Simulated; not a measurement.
**Na2PdSe2: a trial structure relaxed**

Where does Na2PdSe2 go from the start given, ThCr2Si2 type (I4/mmm, No. 139)?

Computed with an electronic-structure code (DFT PBE, scalar-relativistic, plane waves, PAW, unless a step's input says otherwise).

1 further run of the same task is left out (set aside as unsound or not needed).

**1. The structure to begin with**

Symmetry: I4/mmm, No. 139, tetragonal system. Conventional cell: a = 4.389 Å, b = 4.389 Å, c = 11.516 Å, α = 90.00°, β = 90.00°, γ = 90.00°. Around Na (site symmetry -4m2) lie 4 Se at 2.62 Å. Pd (site symmetry 4/mmm) is surrounded by 8 Se at 3.43 Å and 8 Na at 3.62 Å. Se (site symmetry 4mm) has 4 Na at 2.62 Å and 1 Se at 2.90 Å and 4 Pd at 3.43 Å in its first shell of neighbours.

As a file:

```cif
data_structure
_symmetry_space_group_name_H-M 'P 1'
_symmetry_Int_Tables_number 1
_cell_length_a 6.5411
_cell_length_b 6.5411
_cell_length_c 6.5411
_cell_angle_alpha 140.794
_cell_angle_beta 140.794
_cell_angle_gamma 56.650
_cell_volume 110.92
loop_
_atom_site_label
_atom_site_type_symbol
_atom_site_fract_x
_atom_site_fract_y
_atom_site_fract_z
_atom_site_occupancy
Na1 Na 0.25000 0.75000 0.50000 1
Na2 Na 0.75000 0.25000 0.50000 1
Pd1 Pd 0.00000 0.00000 0.00000 1
Se1 Se 0.62600 0.62600 0.00000 1
Se2 Se 0.37400 0.37400 0.00000 1
```

**2. Quick check of gap, pressure and forces**

input.yaml

```yaml
crystal:
  lattice:
    - [-2.1945334535, 2.1945334535, 5.7579343087]
    - [2.1945334535, -2.1945334535, 5.7579343087]
    - [2.1945334535, 2.1945334535, -5.7579343087]
  atoms:
    - { symbol: Na, position: [0.25, 0.75, 0.5] }
    - { symbol: Na, position: [0.75, 0.25, 0.5] }
    - { symbol: Pd, position: [0.0, 0.0, 0.0] }
    - { symbol: Se, position: [0.626, 0.626, 0.0] }
    - { symbol: Se, position: [0.374, 0.374, 0.0] }
basis:
  ecutwfc: 420
kpoints:
  mp_grid: { grid: [6, 6, 6] }
hamiltonian:
  xc: pbe
scf:
  occupations: { method: gaussian, width: 0.1 }
  lower_state_search: "off"
output:
  forces: true
  stress: true
  eigenvalues: true
```

Launch:

```console
$ dft run input.yaml --threads 1 --pin off --max-ram 2560MiB --backend cpu --events-out ev --progress --plain --runs-dir out
```

The program printed (excerpt; [...] marks lines left out):

```text
Warning: RAYON_NUM_THREADS=1 ignored (pool sized by the plan → 1); use --threads N
[...]
Pseudopotentials: kind: paw
Pseudopotential: Na, paw, valence charge 9, recommended cutoff 420 eV (normal), Na.paw
Pseudopotential: Pd, paw, valence charge 18, recommended cutoff 420 eV (normal), Pd.paw
Pseudopotential: Se, paw, valence charge 16, recommended cutoff 420 eV (normal), Se.paw
Functional definition: PBE
[...]
Crystal: 5 atoms, lattice volume = 110.920 Å³
Basis set: ecut = 420 eV, 2163 PW (Γ), FFT grids on a1+a3, a2+a3, a3, exchange–correlation on 60×60×90 points (8 copies of the dense FFT grid, shifted against one another)
Bands: 41, of which v1, the nominal top of the filled ones, is band 34 counted from 1 (33 counted from 0)
[...]
SCF converged after 8 iterations
Free energy (F): -20883.290707 eV
[...]
E sigma→0 (E₀):  -20883.275018 eV
Entropy (-TS):   -0.031378 eV (-6.276 meV/atom)
Fermi energy:    6.895609 eV
[...]
--- Forces (eV/Å), atoms counted from 1 ---
  atom   1  Na     0.00000000     0.00000000     0.00000000
  atom   2  Na     0.00000000     0.00000000     0.00000000
  atom   3  Pd     0.00000000     0.00000000     0.00000000
  atom   4  Se     0.00000000     0.00000000    -2.27052125
  atom   5  Se     0.00000000     0.00000000     2.27052125
[...]
--- Stress (GPa, compression-positive) ---
        5.913265      -0.000000      -0.000000
       -0.000000       5.913265       0.000000
        0.000000      -0.000000       0.753795
  P = ⅓ Tr σ = 4.1934 GPa (41.934 kbar)
--- Band table (eV; the first three rows and the last of 30) ---
[...]
```

It took 5.5 s on 1 thread of Arm Neoverse V2, shared host; peak memory 0.41 GiB.

The probe gives pressure 4.2 GPa, largest force 2.27 eV/Å, gap on this mesh none (metal). Stress or forces are large, so a loose relaxation on a coarse mesh comes first.

**3. Rough relaxation on the coarse mesh**

input.yaml: that of step 2 with these lines changed.

```diff
@@ -24 +24,6 @@
   eigenvalues: true
+relax:
+  adjacent_minimum: "off"
+  f_tol: 0.04
+  max_steps: 70
+  cell: { stress_tol: 0.4 }
```

Launch:

```console
$ dft run input.yaml --threads 1 --pin off --max-ram 2560MiB --backend cpu --events-out ev --progress --plain --runs-dir out
```

The program printed:

```text
Warning: RAYON_NUM_THREADS=1 ignored (pool sized by the plan → 1); use --threads N
basis.fft_grid_basis auto: the FFT boxes are laid along the combinations [[1, 0, 1], [0, 1, 1], [0, 0, 1]] of the cell's own vectors, 4.389, 4.389 and 6.541 Å long. The dense box has 30×30×45 points. Along the cell's own vectors, as sized, it would have 45×45×45, 2.25 times as many. Of the 16 symmetry operations that the crystal satisfies within crystal.symmetry.tolerance (time reversal apart; of a slab, those that keep its plane) the dense box along the cell's own vectors carries 16, and the one as laid loses 12 of those. basis.fft_grid_basis: typed keeps the cell's own vectors: state it where this run's energies or levels are differenced outside the engine with another run's, or held beside a run that keeps those vectors.
Engine: dft, aarch64-unknown-linux-gnu
[... 5 set-up lines as earlier in the session ...]
  parameter kappa = 0.804
  parameter beta = 0.06672455060314922
  exchange = pbe_x(kappa = kappa, mu = beta*pi^2/3)
  correlation = pbe_c(beta = beta)
Crystal: 5 atoms, lattice volume = 110.920 Å³
Basis set: ecut = 420 eV, 2163 PW (Γ), FFT grids on a1+a3, a2+a3, a3, exchange–correlation on 60×60×90 points (8 copies of the dense FFT grid, shifted against one another)
Bands: 41, of which v1, the nominal top of the filled ones, is band 34 counted from 1 (33 counted from 0)
Symmetry: 16 space group operations
Space group: I4/mmm (ITA 139), of the structure as read, at distance tolerance 4.8e-5 Å
k-points: 30 of 216
Non-local potential: Na, projectors of the file, l = 0: 3, l = 1: 2, l = 2: 1
Non-local potential: Pd, projectors of the file, l = 0: 2, l = 1: 2, l = 2: 2, l = 3: 1
Non-local potential: Se, projectors of the file, l = 0: 2, l = 1: 2, l = 2: 3, l = 3: 1
PAW form: soft (Blöchl's): semilocal exchange-correlation on the pseudo side does not see the compensation charge
PAW one-centre angular grid: Na, 110 points (default); XC on 64 Gauss nodes
PAW one-centre angular grid: Pd, 590 points (default); XC on 64 Gauss nodes
PAW one-centre angular grid: Se, 590 points (default); XC on 64 Gauss nodes
Initial density: superposition of atomic densities (neutral atoms: chi_scale 0, normalization atom), corrected by the library's trained network
Initial wavefunctions: pseudopotential atomic-orbital guess
Functional: x = pbe(κ = 0.804, μ = 0.2195149727645171), c = pbe(β = 0.06672455060314922)
SCF iter   1: F=—  HF=-20883.293139 eV  |F-HF|=—  |Δ(HF+E_count)|=         —  Δρ=6.26e-3  dr2=1.91e-2  ethr=1.77e-3  ⟨swp⟩=5.5  Hψ=4281  notcnv=0  defer=6
preconditioner: auto → Kerker (q_TF=auto, 2.515 Å⁻¹)  [metal: Δε(μ)=0.067 eV  Ē_g=8.014 eV  σ=0.100 eV  W_gap=0.35  n_scr=32 (ndim 8)  ℏωp=17.3 eV  f_vac=0.006  D(μ)=6.04/eV (n_scr^D=60)]
SCF iter   2: F=—  HF=-20883.291228 eV  |F-HF|=—  |Δ(HF+E_count)|=   1.91e-3  Δρ=2.17e-3  dr2=3.83e-3  ethr=2.81e-5  ⟨swp⟩=1.8  Hψ=1647  notcnv=0  defer=11
SCF iter   3: F=—  HF=-20883.290796 eV  |F-HF|=—  |Δ(HF+E_count)|=   4.32e-4  Δρ=4.85e-4  dr2=4.04e-4  ethr=5.63e-6  ⟨swp⟩=2.1  Hψ=2015  notcnv=0  defer=11
SCF iter   4: F=—  HF=-20883.290779 eV  |F-HF|=—  |Δ(HF+E_count)|=   1.66e-5  Δρ=1.87e-4  dr2=6.92e-5  ethr=5.93e-7  ⟨swp⟩=2.0  Hψ=1431  notcnv=0  defer=11
SCF iter   5: F=—  HF=-20883.290708 eV  |F-HF|=—  |Δ(HF+E_count)|=   7.16e-5  Δρ=6.96e-5  dr2=1.30e-5  ethr=1.02e-7  ⟨swp⟩=2.0  Hψ=1483  notcnv=0  defer=11
SCF iter   6: F=—  HF=-20883.290707 eV  |F-HF|=—  |Δ(HF+E_count)|=   5.20e-7  Δρ=3.33e-5  dr2=1.31e-6  ethr=1.91e-8  ⟨swp⟩=2.0  Hψ=1399  notcnv=0  defer=11
SCF iter   7: F=—  HF=-20883.290707 eV  |F-HF|=—  |Δ(HF+E_count)|=   6.10e-9  Δρ=1.33e-5  dr2=3.23e-7  ethr=1.92e-9  ⟨swp⟩=2.0  Hψ=2113  notcnv=0  defer=11
SCF iter   8: F=-20883.290707 eV  HF=-20883.290707 eV  |F-HF|=6.07e-9  |Δ(HF+E_count)|=   1.82e-8  Δρ=4.42e-6  dr2=1.27e-8  ethr=1.47e-10  ⟨swp⟩=8.2  Hψ=4786  notcnv=0
SCF 1 converged in 8 iterations: F = -20883.290707 eV  dr2 = 1.27e-8
relax step   1: F+E_penalty+E_count = -20883.29070721 eV  Δ(F+E_penalty+E_count) = +0.000e0 eV  max|allowed force component| = 2.271e0 eV/Å  Δτ_max = 0.0000 Å  P = +4.193 GPa  Ω = 110.920 Å³  (8 SCF iters, dr2 threshold 1.00e-7 eV, accepted)
[... from here on, the SCF cycles and remarks between the steps are left out ...]
relax step   2: F+E_penalty+E_count = -20884.00020712 eV  Δ(F+E_penalty+E_count) = -7.095e-1 eV  max|allowed force component| = 6.067e-1 eV/Å  Δτ_max = 0.1998 Å  P = +2.156 GPa  Ω = 112.460 Å³  energy of the carried Pulay correction = -1.420e-4 eV  (10 SCF iters, dr2 threshold 5.00e-7 eV, accepted)
relax step   3: F+E_penalty+E_count = -20884.08050842 eV  Δ(F+E_penalty+E_count) = -8.030e-2 eV  max|allowed force component| = 1.282e0 eV/Å  Δτ_max = 0.0576 Å  P = +2.168 GPa  Ω = 117.066 Å³  energy of the carried Pulay correction = -5.553e-4 eV  (7 SCF iters, dr2 threshold 5.00e-7 eV, accepted)
relax step   4: F+E_penalty+E_count = -20884.21474162 eV  Δ(F+E_penalty+E_count) = -1.342e-1 eV  max|allowed force component| = 1.224e-1 eV/Å  Δτ_max = 0.0700 Å  P = -0.458 GPa  Ω = 126.553 Å³  energy of the carried Pulay correction = -1.356e-3 eV  (8 SCF iters, dr2 threshold 5.00e-7 eV, accepted)
relax step   5: F+E_penalty+E_count = -20884.24159351 eV  Δ(F+E_penalty+E_count) = -2.685e-2 eV  max|allowed force component| = 2.381e-1 eV/Å  Δτ_max = 0.0306 Å  P = -0.583 GPa  Ω = 128.343 Å³  energy of the carried Pulay correction = -1.500e-3 eV  (6 SCF iters, dr2 threshold 5.00e-7 eV, accepted)
relax step   6: F+E_penalty+E_count = -20884.26701349 eV  Δ(F+E_penalty+E_count) = -2.542e-2 eV  max|allowed force component| = 2.314e-1 eV/Å  Δτ_max = 0.0505 Å  P = -0.297 GPa  Ω = 127.259 Å³  energy of the carried Pulay correction = -1.414e-3 eV  (6 SCF iters, dr2 threshold 5.00e-7 eV, accepted)
relax step   7: F+E_penalty+E_count = -20884.28012793 eV  Δ(F+E_penalty+E_count) = -1.311e-2 eV  max|allowed force component| = 1.533e-1 eV/Å  Δτ_max = 0.0481 Å  P = +0.033 GPa  Ω = 125.421 Å³  energy of the carried Pulay correction = -1.264e-3 eV  (7 SCF iters, dr2 threshold 5.00e-7 eV, accepted)
relax step   8: F+E_penalty+E_count = -20884.29802450 eV  Δ(F+E_penalty+E_count) = -1.790e-2 eV  max|allowed force component| = 2.050e-1 eV/Å  Δτ_max = 0.0735 Å  P = -0.022 GPa  Ω = 124.250 Å³  energy of the carried Pulay correction = -1.168e-3 eV  (7 SCF iters, dr2 threshold 5.00e-7 eV, accepted)
relax step   9: F+E_penalty+E_count = -20884.36942683 eV  Δ(F+E_penalty+E_count) = -7.140e-2 eV  max|allowed force component| = 4.609e-1 eV/Å  Δτ_max = 0.1029 Å  P = -0.221 GPa  Ω = 121.642 Å³  energy of the carried Pulay correction = -9.499e-4 eV  (8 SCF iters, dr2 threshold 5.00e-7 eV, accepted)
relax step  10: F+E_penalty+E_count = -20884.54443162 eV  Δ(F+E_penalty+E_count) = -1.750e-1 eV  max|allowed force component| = 1.047e0 eV/Å  Δτ_max = 0.1013 Å  P = -0.420 GPa  Ω = 117.998 Å³  energy of the carried Pulay correction = -6.370e-4 eV  (7 SCF iters, dr2 threshold 5.00e-7 eV, accepted)
relax step  11: F+E_penalty+E_count = -20884.82413880 eV  Δ(F+E_penalty+E_count) = -2.797e-1 eV  max|allowed force component| = 1.526e0 eV/Å  Δτ_max = 0.1133 Å  P = -0.007 GPa  Ω = 113.199 Å³  energy of the carried Pulay correction = -2.095e-4 eV  (7 SCF iters, dr2 threshold 5.00e-7 eV, accepted)
relax step  12: F+E_penalty+E_count = -20884.97525455 eV  Δ(F+E_penalty+E_count) = -1.511e-1 eV  max|allowed force component| = 1.181e0 eV/Å  Δτ_max = 0.1302 Å  P = +1.773 GPa  Ω = 108.622 Å³  energy of the carried Pulay correction = +2.157e-4 eV  (8 SCF iters, dr2 threshold 5.00e-7 eV, accepted)
relax step  13: F+E_penalty+E_count = -20885.16388861 eV  Δ(F+E_penalty+E_count) = -1.886e-1 eV  max|allowed force component| = 5.966e-3 eV/Å  Δτ_max = 0.2000 Å  P = +1.744 GPa  Ω = 111.106 Å³  energy of the carried Pulay correction = -1.727e-5 eV  (8 SCF iters, dr2 threshold 5.00e-7 eV, accepted)
relax step  14: F+E_penalty+E_count = -20885.16742088 eV  Δ(F+E_penalty+E_count) = -3.532e-3 eV  max|allowed force component| = 1.050e-1 eV/Å  Δτ_max = 0.0310 Å  P = -1.689 GPa  Ω = 116.654 Å³  energy of the carried Pulay correction = -5.191e-4 eV  (6 SCF iters, dr2 threshold 5.00e-7 eV, accepted)
relax step  15: F+E_penalty+E_count = -20885.18314549 eV  Δ(F+E_penalty+E_count) = -1.572e-2 eV  max|allowed force component| = 2.022e-2 eV/Å  Δτ_max = 0.0199 Å  P = +0.199 GPa  Ω = 114.293 Å³  energy of the carried Pulay correction = -3.085e-4 eV  (6 SCF iters, dr2 threshold 5.00e-7 eV, accepted)
relax step  16: F+E_penalty+E_count = -20885.49189400 eV  Δ(F+E_penalty+E_count) = -3.087e-1 eV  max|allowed force component| = 2.815e-3 eV/Å  Δτ_max = 0.0000 Å  P = +3.960 GPa  Ω = 114.293 Å³  stress off target by 5.77e0 GPa  SCF on the basis re-selected at this cell (its energy is not comparable with the rows above)  (8 SCF iters)
relax step  17: F+E_penalty+E_count = -20885.65756698 eV  Δ(F+E_penalty+E_count) = -1.657e-1 eV  max|allowed force component| = 5.580e-3 eV/Å  Δτ_max = 0.0218 Å  P = +2.428 GPa  Ω = 119.950 Å³  energy of the carried Pulay correction = -6.348e-4 eV  (7 SCF iters, dr2 threshold 5.00e-7 eV, accepted)
relax step  18: F+E_penalty+E_count = -20885.75987867 eV  Δ(F+E_penalty+E_count) = -1.023e-1 eV  max|allowed force component| = 1.519e-1 eV/Å  Δτ_max = 0.0351 Å  P = +0.275 GPa  Ω = 129.705 Å³  energy of the carried Pulay correction = -2.647e-3 eV  (8 SCF iters, dr2 threshold 5.00e-7 eV, accepted)
relax step  19: F+E_penalty+E_count = -20885.76858292 eV  Δ(F+E_penalty+E_count) = -8.704e-3 eV  max|allowed force component| = 2.186e-2 eV/Å  Δτ_max = 0.0512 Å  P = +0.385 GPa  Ω = 132.579 Å³  energy of the carried Pulay correction = -3.225e-3 eV  (8 SCF iters, dr2 threshold 5.00e-7 eV, accepted)
relax step  20: F+E_penalty+E_count = -20885.79672564 eV  Δ(F+E_penalty+E_count) = -2.814e-2 eV  max|allowed force component| = 9.121e-2 eV/Å  Δτ_max = 0.1552 Å  P = +0.103 GPa  Ω = 139.845 Å³  energy of the carried Pulay correction = -4.810e-3 eV  (8 SCF iters, dr2 threshold 5.00e-7 eV, accepted)
relax step  21: F+E_penalty+E_count = -20885.80754513 eV  Δ(F+E_penalty+E_count) = -1.082e-2 eV  max|allowed force component| = 1.039e-2 eV/Å  Δτ_max = 0.0605 Å  P = +0.012 GPa  Ω = 141.364 Å³  energy of the carried Pulay correction = -5.222e-3 eV  (7 SCF iters, dr2 threshold 5.00e-7 eV, accepted)
relax step  22: F+E_penalty+E_count = -20885.81381326 eV  Δ(F+E_penalty+E_count) = -6.268e-3 eV  max|allowed force component| = 8.143e-3 eV/Å  Δτ_max = 0.0000 Å  P = +0.105 GPa  Ω = 141.364 Å³  stress off target by 2.34e-1 GPa  SCF on the basis re-selected at this cell (its energy is not comparable with the rows above)  (8 SCF iters)
basis re-selected at this cell: Δ(F+E_penalty+E_count) = -6.268e-3 eV, ΔP = +0.094 GPa vs the last step (what re-selecting the basis moved, of the pressure what is left beyond the Pulay correction that the steps carried, after the strain that the cell walked since its last selection, with what the two solves' SCF thresholds leave and, on support functions, any second-order correction that the steps lacked; it is no measure of the basis error at this ecutwfc). This SCF's stress stands 2.34e-1 GPa from its target on what of the cell is left free (relax.cell.stress_tol is 4.00e-1 GPa) and its largest allowed force component is 8.14e-3 eV/Å (relax.f_tol is 4.00e-2 eV/Å): within both
SCF converged after 8 iterations
Free energy (F): -20885.813813 eV
Harris-Foulkes:  -20885.813813 eV  (|F-HF|=1.60e-10)
Internal energy: -20885.783484 eV  (E = F + TS)
E sigma→0 (E₀):  -20885.798649 eV
Entropy (-TS):   -0.030329 eV (-6.066 meV/atom)
Fermi energy:    4.280983 eV
--- Per-component energies (eV) ---
  E_band       = -1667.927225
  E_kinetic    = 991.457482
  E_local      = -11524.493753  (includes V_loc(G=0)·N_el)
  E_nonlocal   = -743.370362
  E_hartree    = 5043.378773
  E_xc         = -453.411688
  E_vxc        = -505.712268  (∫ρ·V_xc dr)
  E_paw        = -8099.883475  (= ΣΔE_a)
  E_vpaw       = 27.435695  (= ΣTr[D̂ρ^β])
  E_aug_tail   = -0.001074  (compensation charges beyond the density's cutoff)
  E_ewald      = -6099.459388
  E_smearing   = -0.030329  (= −TS)
  E_closure    = 0.000000  (closes the sum)
  Σ components = -20885.813813   (vs F -20885.813813, Δ=0.00e0)
--- Forces (eV/Å), atoms counted from 1 ---
  atom   1  Na    -0.00000000     0.00000000     0.00000000
  atom   2  Na     0.00000000     0.00000000    -0.00000000
  atom   3  Pd     0.00000000     0.00000000    -0.00000000
  atom   4  Se     0.00000000    -0.00000000    -0.00814275
  atom   5  Se    -0.00000000    -0.00000000     0.00814275
  max |Σ_I F_I| component: 7.16e-18 eV/Å
--- Stress (GPa, compression-positive) ---
        0.041102       0.000000      -0.000000
        0.000000       0.041102      -0.000000
       -0.000000      -0.000000       0.234098
  P = ⅓ Tr σ = 0.1054 GPa (1.054 kbar)
--- Band table (eV; the first three rows and the last of 30) ---
  k-point 0: bands = ["-79.2265", "-46.9089", "-46.9085", "-45.4057", "-44.7517", "-44.7517", "-42.3782", "-42.3781", "-42.3747", "-42.3745", "-42.3364", "-42.3364", "-42.3362", "-42.3362", "-42.3342", "-42.3255", "-18.8593", "-18.8548", "-18.8190", "-18.8190", "-18.8124", "-18.8124", "-7.8777", "-7.0600", "0.3956", "1.2440", "1.2440", "2.9719", "3.0344", "3.4649", "3.4649", "3.4919", "3.5784", "4.0520", "4.0520", "6.9547", "8.3929", "8.3929", "9.6771", "10.3925", "10.4614"]
[... 3 lines left out ...]
--- Relaxed structure (20 steps of the walk, 20 accepted, 2 SCFs on fresh bases) ---
  F+E_penalty+E_count = -20885.81381326 eV   max|allowed force component| = 8.143e-3 eV/Å   (the final SCF, on the basis selected at the relaxed cell)
  cell:  # Å, volume = 141.3637 Å³
    - [-2.9244962255104494, 2.9244962255104494, 4.132147643995011]
    - [2.9244962255104494, -2.9244962255104494, 4.132147643995011]
    - [2.9244962255104494, 2.9244962255104494, -4.132147643995011]
  atoms:
    - { symbol: Na, position: [0.25, 0.75, 0.49999999999999994] }
    - { symbol: Na, position: [0.75, 0.25, 0.49999999999999994] }
    - { symbol: Pd, position: [-6.025506311719174e-20, -6.025506311719198e-20, -1.0299626801907528e-34] }
    - { symbol: Se, position: [0.7161085249208058, 0.7161085249208058, 7.519755975994787e-34] }
    - { symbol: Se, position: [0.28389147507919443, 0.28389147507919443, 8.117810836541673e-34] }
```

Wall time 2.9 min (1 thread of Arm Neoverse V2, shared host); peak memory 0.48 GiB.

Step by step:

| step | E - E(step 1) (eV/cell) | largest force component (eV/Å) | pressure (GPa) | volume (Å³) |
| --- | --- | --- | --- | --- |
| 1 | 0.0000 | 2.2705 | 4.19 | 110.92 |
| 2 | -0.7095 | 0.6067 | 2.16 | 112.46 |
| 3 | -0.7898 | 1.2820 | 2.17 | 117.07 |
| 4 | -0.9240 | 0.1224 | -0.46 | 126.55 |
| 5 | -0.9509 | 0.2381 | -0.58 | 128.34 |
| 6 | -0.9763 | 0.2314 | -0.30 | 127.26 |
| 7 | -0.9894 | 0.1533 | 0.03 | 125.42 |
| 8 | -1.0073 | 0.2050 | -0.02 | 124.25 |
| 9 | -1.0787 | 0.4609 | -0.22 | 121.64 |
| 10 | -1.2537 | 1.0468 | -0.42 | 118.00 |
| 11 | -1.5334 | 1.5258 | -0.01 | 113.20 |
| 12 | -1.6845 | 1.1812 | 1.77 | 108.62 |
| 13 | -1.8732 | 0.0060 | 1.74 | 111.11 |
| 14 | -1.8767 | 0.1050 | -1.69 | 116.65 |
| 15 | -1.8924 | 0.0202 | 0.20 | 114.29 |
| 16 | -2.2012 | 0.0028 | 3.96 | 114.29 |
| 17 | -2.3669 | 0.0056 | 2.43 | 119.95 |
| 18 | -2.4692 | 0.1519 | 0.28 | 129.71 |
| 19 | -2.4779 | 0.0219 | 0.38 | 132.58 |
| 20 | -2.5060 | 0.0912 | 0.10 | 139.84 |
| 21 | -2.5168 | 0.0104 | 0.01 | 141.36 |
| 22 | -2.5231 | 0.0081 | 0.11 | 141.36 |

Step 1 is the start. Steps 16, 22 each repeat the geometry before them on a plane-wave basis chosen anew, so the energy can jump there without any move.

Lengths and angles in the start's conventional setting:

|  | before | after | change |
| --- | --- | --- | --- |
| a (Å) | 4.389 | 5.849 | +33.3 % |
| b (Å) | 4.389 | 5.849 | +33.3 % |
| c (Å) | 11.516 | 8.264 | -28.2 % |
| volume (Å³/atom) | 22.18 | 28.27 | +27.4 % |
| shortest distance (Å) | 2.618 | 2.346 | -10.4 % |
| space group (0.01 Å) | I4/mmm | I4/mmm | same |

Forces and stress were held to the start's 16 operations: a distortion of lower symmetry was not tested.

[end of part 1 of 3]
